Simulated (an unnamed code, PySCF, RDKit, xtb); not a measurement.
# CH8BFNSi+: a search for the lowest isomer, part 2 of 3

Task: start from the formula CH8BFNSi+ (charge +1), draw up candidate structures, narrow them down in stages, and characterise the one that lies lowest at 298.15 K.

xtb, the unnamed code and PySCF; isolated molecules. The steps go on from the part before.

**7. Vibrations and thermal terms**

The lowest few in one piece go on as finalists (c710a drops out). Harmonic vibrations at B3LYP/6-31G* test each finalist and give the zero-point energy and the thermal terms. The first, c683a:

Contents of input.yaml:

```yaml
crystal:
  periodic: [false, false, false]
  atoms:
    - symbol: C
      position_ang: [-2.593958, -2.040596, -1.188074]
    - symbol: B
      position_ang: [-1.255345, -2.465374, -1.826476]
    - symbol: F
      position_ang: [-0.969599, -3.654683, -2.300467]
    - symbol: "N"
      position_ang: [-0.056611, -1.492861, -1.969725]
    - symbol: Si
      position_ang: [1.291560, -1.729576, -0.613943]
    - symbol: H
      position_ang: [-3.321428, -1.846415, -1.992854]
    - symbol: H
      position_ang: [-2.549518, -1.139362, -0.568570]
    - symbol: H
      position_ang: [-3.019989, -2.860211, -0.598065]
    - symbol: H
      position_ang: [0.400707, -1.638825, -2.879634]
    - symbol: H
      position_ang: [-0.374901, -0.517580, -1.947518]
    - symbol: H
      position_ang: [0.496997, -1.788390, 0.624364]
    - symbol: H
      position_ang: [1.931721, -2.995309, -1.002683]
    - symbol: H
      position_ang: [2.125447, -0.525216, -0.760028]
basis:
  gaussian:
    orbitals: 6-31G_st_-spherical.json
total_charge: 1
hamiltonian:
  xc: {name: B3LYP}
scf:
  lower_state_search: off
phonons: {}
```

The basis set 6-31G* is read from a file made from the Basis Set Exchange's data (not shown).

Run with:

```
$ dft run input.yaml --threads 2 --pin off --max-ram 4350MiB --events-out events.jsonl --progress --plain --runs-dir runs
```

The log of the run, shortened:

```text
Warning: RAYON_NUM_THREADS=2 ignored (pool sized by the plan → 2); use --threads N
Functional definition: B3LYP
  name "B3LYP"
[...]
1068 factors; integrals over basis functions are off by at most 6.8e-4 eV
[...]
mean field -13924.41283239 eV, -511.7127332845 hartree, gradient 3.4e-6 eV, S^2 0.000000; 0 other end points of the search recorded, 0 dependent functions left out
[...]
Atom 12 at     2.125447    -0.525216    -0.760028 Å, force    -0.000581    -0.000952    -0.000117 eV/Å
Dipole moment:     0.273634     0.665025    -0.112257 e Å
Vibrations: 30.76 65.98 76.21 138.28 310.00 403.15 450.88 559.50 570.36 629.90 740.77 834.68 888.34 908.01 914.25 936.63 939.48 1097.63 1145.74 1193.88 1372.22 1463.40 1484.00 1502.13 1644.73 2324.24 2363.48 2371.24 3032.05 3101.84 3143.76 3402.98 3478.46 cm⁻¹, zero-point energy 2.697832 eV
Checks for a lower state left out: stability, starts, cluster_reference, orbital_swaps, neighbouring_geometries, increment
```

Run time: 3.5 min. Hardware: 2 threads of AMD EPYC 7R43 (Zen 3), shared host; peak memory 0.18 GiB.

**8. Zero-point energy and free-energy terms**

At 298.15 K and 1 atm, ideal gas, rigid rotor and harmonic oscillator:

```
label             SMILES     spin  point group  lowest mode (cm⁻¹)  zero-point (kcal/mol)  G − E (kcal/mol)
c683a  CB(F)[NH2+][SiH3]  singlet           C1                  31                   62.2              40.8
c855b    C[SiH2][NH2+]BF  singlet           C1                  31                   63.0              42.0
c855c    C[SiH2][NH2+]BF  singlet           C1                   7                   63.0              41.2
c675a    CB[NH2+][SiH2]F  singlet           C1                  40                   62.9              42.0
```

Chiral structures get −RT ln 2 for their mirror image.

**9. Last filter: a higher level**

Each finalist gets a single point at CCSD(T)/def2-SVP + MP2/def2-TZVPP - MP2/def2-SVP.

c683a, CCSD(T)/def2-SVP:

Contents of input.yaml:

```yaml
crystal:
  periodic: [false, false, false]
  atoms:
    - {symbol: C, position_ang: [-2.593958, -2.040596, -1.188074]}
    - {symbol: B, position_ang: [-1.255345, -2.465374, -1.826476]}
    - {symbol: F, position_ang: [-0.969599, -3.654683, -2.300467]}
    - {symbol: N, position_ang: [-0.056611, -1.492861, -1.969725]}
    - {symbol: Si, position_ang: [1.291560, -1.729576, -0.613943]}
    - {symbol: H, position_ang: [-3.321428, -1.846415, -1.992854]}
    - {symbol: H, position_ang: [-2.549518, -1.139362, -0.568570]}
    - {symbol: H, position_ang: [-3.019989, -2.860211, -0.598065]}
    - {symbol: H, position_ang: [0.400707, -1.638825, -2.879634]}
    - {symbol: H, position_ang: [-0.374901, -0.517580, -1.947518]}
    - {symbol: H, position_ang: [0.496997, -1.788390, 0.624364]}
    - {symbol: H, position_ang: [1.931721, -2.995309, -1.002683]}
    - {symbol: H, position_ang: [2.125447, -0.525216, -0.760028]}
basis:
  gaussian:
    orbitals: def2-SVP
total_charge: 1
correlation:
  method: ccsd_t
  frozen_orbitals: {"N": 1, B: 1, C: 1, F: 1, H: 0, Si: 5}
```

Run with:

```
$ dft run input.yaml --threads 2 --pin off --max-ram 4350MiB --events-out events.jsonl --progress --plain --runs-dir runs
```

The log of the run, shortened:

```text
Warning: RAYON_NUM_THREADS=2 ignored (pool sized by the plan → 2); use --threads N
Functional definition: HF
  name "HF"
[...]
1139 factors; integrals over basis functions are off by at most 1.2e-3 eV
[...]
mean field -13868.55687612 eV, -509.6600647518 hartree, gradient 1.1e-6 eV, S^2 0.000000; 0 other end points of the search recorded, 0 dependent functions left out
9 core orbitals not correlated: weight in the atoms' cores, before any rotation towards them, 1.000 or more for the frozen orbitals, at most 0.000 for the correlated occupied ones
reference -13868.55687612 eV, -509.6600647518 hartree; 15, 15 occupied and 90, 90 virtual orbitals, 1139 factors
second order -18.46153903 eV of doubles, -0.00000000 eV of singles
cycle   1  -19.38939316 eV  change   -9.3e-1 eV  update   9.8e-2
[...]
cycle   9  -20.00062136 eV  change   -1.2e-5 eV  update   1.5e-5
perturbative correction -0.47670558 eV, -0.0175186071 hartree
Total energy: -13889.03420306 eV, -510.4125926371 hartree
```

It took 19 s on 2 threads of AMD EPYC 7R43 (Zen 3), shared host; peak memory 0.6 GiB.

**10. c683a at MP2/def2-TZVPP**

Edit input.yaml of step 9 so:

```diff
@@ -1 +1,4 @@
+basis:
+  gaussian:
+    orbitals: def2-TZVPP
 crystal:
@@ -16,8 +19,5 @@
     - {symbol: H, position_ang: [2.125447, -0.525216, -0.760028]}
-basis:
-  gaussian:
-    orbitals: def2-SVP
 total_charge: 1
 correlation:
-  method: ccsd_t
+  method: mp2
   frozen_orbitals: {"N": 1, B: 1, C: 1, F: 1, H: 0, Si: 5}
```

Run with:

```
$ dft run input.yaml --threads 2 --pin off --max-ram 4350MiB --events-out events.jsonl --progress --plain --runs-dir runs
```

The log of the run, shortened:

```text
Warning: RAYON_NUM_THREADS=2 ignored (pool sized by the plan → 2); use --threads N
[... 2 set-up lines as earlier in the session ...]
[...]
1624 factors; integrals over basis functions are off by at most 8.8e-4 eV
[...]
mean field -13878.50532577 eV, -510.0256635334 hartree, gradient 8.5e-6 eV, S^2 0.000000; 0 other end points of the search recorded, 0 dependent functions left out
9 core orbitals not correlated: weight in the atoms' cores, before any rotation towards them, 1.000 or more for the frozen orbitals, at most 0.000 for the correlated occupied ones
reference -13878.50532577 eV, -510.0256635334 hartree; 15, 15 occupied and 254, 254 virtual orbitals, 1624 factors
second order -23.20486398 eV of doubles, -0.00000000 eV of singles
Total energy: -13901.71018975 eV, -510.8784265559 hartree
```

Wall time 10 s (2 threads of AMD EPYC 7R43 (Zen 3), shared host); peak memory 0.73 GiB.

**11. c855b at CCSD(T)/def2-SVP**

Contents of input.yaml:

```yaml
crystal:
  periodic: [false, false, false]
  atoms:
    - {symbol: C, position_ang: [0.676882, 0.740111, 0.892346]}
    - {symbol: B, position_ang: [-1.275453, -0.883044, -1.873871]}
    - {symbol: F, position_ang: [-2.174257, -0.230770, -1.192317]}
    - {symbol: "N", position_ang: [0.090199, -0.217439, -1.943986]}
    - {symbol: Si, position_ang: [1.152165, -0.573698, -0.331167]}
    - {symbol: H, position_ang: [-0.398021, 0.736296, 1.104124]}
    - {symbol: H, position_ang: [0.972277, 1.741271, 0.559593]}
    - {symbol: H, position_ang: [1.197441, 0.543912, 1.838420]}
    - {symbol: H, position_ang: [2.515273, -0.519762, -0.889664]}
    - {symbol: H, position_ang: [0.707498, -1.946361, -0.022953]}
    - {symbol: H, position_ang: [0.001593, 0.802900, -2.033497]}
    - {symbol: H, position_ang: [0.621816, -0.552811, -2.754958]}
    - {symbol: H, position_ang: [-1.449799, -1.940861, -2.373428]}
basis:
  gaussian: {orbitals: def2-SVP}
total_charge: 1
correlation: {method: ccsd_t, frozen_orbitals: {"N": 1, B: 1, C: 1, F: 1, H: 0, Si: 5}}
```

Run with:

```
$ dft run input.yaml --threads 2 --pin off --max-ram 4350MiB --events-out events.jsonl --progress --plain --runs-dir runs
```

The log of the run, shortened:

```text
Warning: RAYON_NUM_THREADS=2 ignored (pool sized by the plan → 2); use --threads N
[... 2 set-up lines as earlier in the session ...]
[...]
1139 factors; integrals over basis functions are off by at most 1.1e-3 eV
[...]
mean field -13868.39868328 eV, -509.6542512723 hartree, gradient 1.4e-6 eV, S^2 0.000000; 0 other end points of the search recorded, 0 dependent functions left out
9 core orbitals not correlated: weight in the atoms' cores, before any rotation towards them, 1.000 or more for the frozen orbitals, at most 0.000 for the correlated occupied ones
reference -13868.39868328 eV, -509.6542512723 hartree; 15, 15 occupied and 90, 90 virtual orbitals, 1139 factors
second order -18.46792544 eV of doubles, -0.00000000 eV of singles
cycle   1  -19.37979309 eV  change   -9.1e-1 eV  update   9.8e-2
[...]
cycle   9  -19.98631689 eV  change   -9.6e-6 eV  update   1.5e-5
perturbative correction -0.47767071 eV, -0.0175540747 hartree
Total energy: -13888.86267088 eV, -510.4062889454 hartree
```

Wall time 19 s (2 threads of AMD EPYC 7R43 (Zen 3), shared host); peak memory 0.6 GiB.

**12. Putting it together**

Energies in kcal/mol from c683a; G adds the thermal terms to the CCSD(T)/def2-SVP + MP2/def2-TZVPP - MP2/def2-SVP energy. The columns left of the relaxed level are at the tight-binding geometries.

```
label             SMILES     spin  GFN2-xTB  HF/STO-3G  r2SCAN-D4/def2-SVP  B3LYP/6-31G*  HF/def2-SVP  MP2/def2-SVP  CCSD(T)/def2-SVP + MP2/def2-TZVPP - MP2/def2-SVP    G  share at equilibrium     T1
c683a  CB(F)[NH2+][SiH3]  singlet       0.0        0.0                 0.0           0.0          0.0           0.0                                               0.0  0.0                98.8 %  0.012
c855c    C[SiH2][NH2+]BF  singlet       2.8        4.6                 5.3           3.1          3.8           3.7                                               2.5  2.8                 0.8 %  0.012
c855b    C[SiH2][NH2+]BF  singlet       2.6        4.6                 4.9           2.7          3.6           3.5                                               2.1  3.3                 0.4 %  0.012
c675a    CB[NH2+][SiH2]F  singlet      -5.8       37.0                13.8           7.9         10.0          10.9                                               5.0  6.2               < 0.1 %  0.011
```

Lowest found: c683a, `CB(F)[NH2+][SiH3]`, a singlet of point group C1. Bond lengths: C1–B2 1.543 Å, B2–F3 1.312 Å, B2–N4 1.550 Å, N4–Si5 1.927 Å, C1–H6 1.102 Å, C1–H7 1.095 Å, C1–H8 1.096 Å, N4–H9 1.029 Å, N4–H10 1.026 Å, Si5–H11 1.472 Å, Si5–H12 1.471 Å, Si5–H13 1.472 Å. Some angles: C1–B2–F3 126.0°, C1–B2–N4 122.4°, F3–B2–N4 111.5°, B2–N4–Si5 113.5°, B2–C1–H6 108.6°, B2–C1–H7 115.2°, B2–C1–H8 110.7°, B2–N4–H9 109.7°, B2–N4–H10 110.8°, Si5–N4–H9 107.1°.

```xyz
13

C    -2.5940   -2.0406   -1.1881
B    -1.2553   -2.4654   -1.8265
F    -0.9696   -3.6547   -2.3005
N    -0.0566   -1.4929   -1.9697
Si    1.2916   -1.7296   -0.6139
H    -3.3214   -1.8464   -1.9929
H    -2.5495   -1.1394   -0.5686
H    -3.0200   -2.8602   -0.5981
H     0.4007   -1.6388   -2.8796
H    -0.3749   -0.5176   -1.9475
H     0.4970   -1.7884    0.6244
H     1.9317   -2.9953   -1.0027
H     2.1254   -0.5252   -0.7600
```

**13. Density, orbitals and dipole (PBE0/def2-SVPD)**

Contents of input.yaml:

```yaml
crystal:
  periodic: [false, false, false]
  atoms:
    - symbol: C
      position_ang: [-2.593958, -2.040596, -1.188074]
    - symbol: B
      position_ang: [-1.255345, -2.465374, -1.826476]
    - symbol: F
      position_ang: [-0.969599, -3.654683, -2.300467]
    - symbol: "N"
      position_ang: [-0.056611, -1.492861, -1.969725]
    - symbol: Si
      position_ang: [1.291560, -1.729576, -0.613943]
    - symbol: H
      position_ang: [-3.321428, -1.846415, -1.992854]
    - symbol: H
      position_ang: [-2.549518, -1.139362, -0.568570]
    - symbol: H
      position_ang: [-3.019989, -2.860211, -0.598065]
    - symbol: H
      position_ang: [0.400707, -1.638825, -2.879634]
    - symbol: H
      position_ang: [-0.374901, -0.517580, -1.947518]
    - symbol: H
      position_ang: [0.496997, -1.788390, 0.624364]
    - symbol: H
      position_ang: [1.931721, -2.995309, -1.002683]
    - symbol: H
      position_ang: [2.125447, -0.525216, -0.760028]
basis:
  gaussian:
    orbitals: def2-SVPD
total_charge: 1
hamiltonian:
  xc: {name: PBE0}
output: {forces: true, orbitals: {seedname: orbitals}}
```

Run with:

```
$ dft run input.yaml --threads 2 --pin off --max-ram 4350MiB --events-out events.jsonl --progress --plain --runs-dir runs
```

The log of the run, shortened:

```text
Warning: RAYON_NUM_THREADS=2 ignored (pool sized by the plan → 2); use --threads N
Functional definition: PBE0
  name "PBE0"
[...]
1445 factors; their error is unknown
[...]
mean field -13907.72244987 eV, -511.0993730397 hartree, gradient 5.4e-5 eV, S^2 0.000000; 0 other end points of the search recorded, 0 dependent functions left out
[...]
reference -13907.72248728 eV, -511.0993744146 hartree; 24, 24 occupied and 147, 147 virtual orbitals, 1445 factors
[...]
Atom 8 at     0.400707    -1.638825    -2.879634 Å, force    -0.035744    -0.016670     0.063644 eV/Å
Atom 9 at    -0.374901    -0.517580    -1.947518 Å, force     0.010340    -0.081983     0.011478 eV/Å
Atom 10 at     0.496997    -1.788390     0.624364 Å, force    -0.098543    -0.005130     0.124515 eV/Å
Atom 11 at     1.931721    -2.995309    -1.002683 Å, force     0.046777    -0.135363    -0.058916 eV/Å
Atom 12 at     2.125447    -0.525216    -0.760028 Å, force     0.064203     0.124373    -0.034571 eV/Å
Dipole moment:     0.272980     0.698688    -0.058761 e Å
```

It took 8.7 s on 2 threads of AMD EPYC 7R43 (Zen 3), shared host; peak memory 0.44 GiB.

**14. Frequencies after a tight-binding relaxation (GFN2-xTB)**

Contents of start.xyz:

```xyz
13
c683a
C     -2.593958    -2.040596    -1.188074
B     -1.255345    -2.465374    -1.826476
F     -0.969599    -3.654683    -2.300467
N     -0.056611    -1.492861    -1.969725
Si     1.291560    -1.729576    -0.613943
H     -3.321428    -1.846415    -1.992854
H     -2.549518    -1.139362    -0.568570
H     -3.019989    -2.860211    -0.598065
H      0.400707    -1.638825    -2.879634
H     -0.374901    -0.517580    -1.947518
H      0.496997    -1.788390     0.624364
H      1.931721    -2.995309    -1.002683
H      2.125447    -0.525216    -0.760028
```

Run with:

```
$ xtb start.xyz --gfn 2 --ohess tight --chrg 1
```

The log of the run, shortened:

```text
[...]
         ::                     SUMMARY                     ::
         :::::::::::::::::::::::::::::::::::::::::::::::::::::
         :: total energy             -16.502527810401 Eh    ::
         :: gradient norm              0.000129197999 Eh/a0 ::
         :: HOMO-LUMO gap              5.332888770968 eV    ::
         ::.................................................::
         :: SCC energy               -16.661188070872 Eh    ::
         :: -> isotropic ES            0.142203878769 Eh    ::
         :: -> anisotropic ES         -0.003829223714 Eh    ::
         :: -> anisotropic XC         -0.003792302361 Eh    ::
         :: -> dispersion             -0.005772312475 Eh    ::
         :: repulsion energy           0.158660260471 Eh    ::
         :: add. restraining           0.000000000000 Eh    ::
         :: total charge               1.000000000000 e     ::
         :::::::::::::::::::::::::::::::::::::::::::::::::::::
[...]
          | TOTAL ENERGY              -16.502527810401 Eh   |
          | TOTAL ENTHALPY            -16.399215173149 Eh   |
          | TOTAL FREE ENERGY         -16.441078293905 Eh   |
          | GRADIENT NORM               0.000129197729 Eh/α |
[...]
```

[end of part 2 of 3]
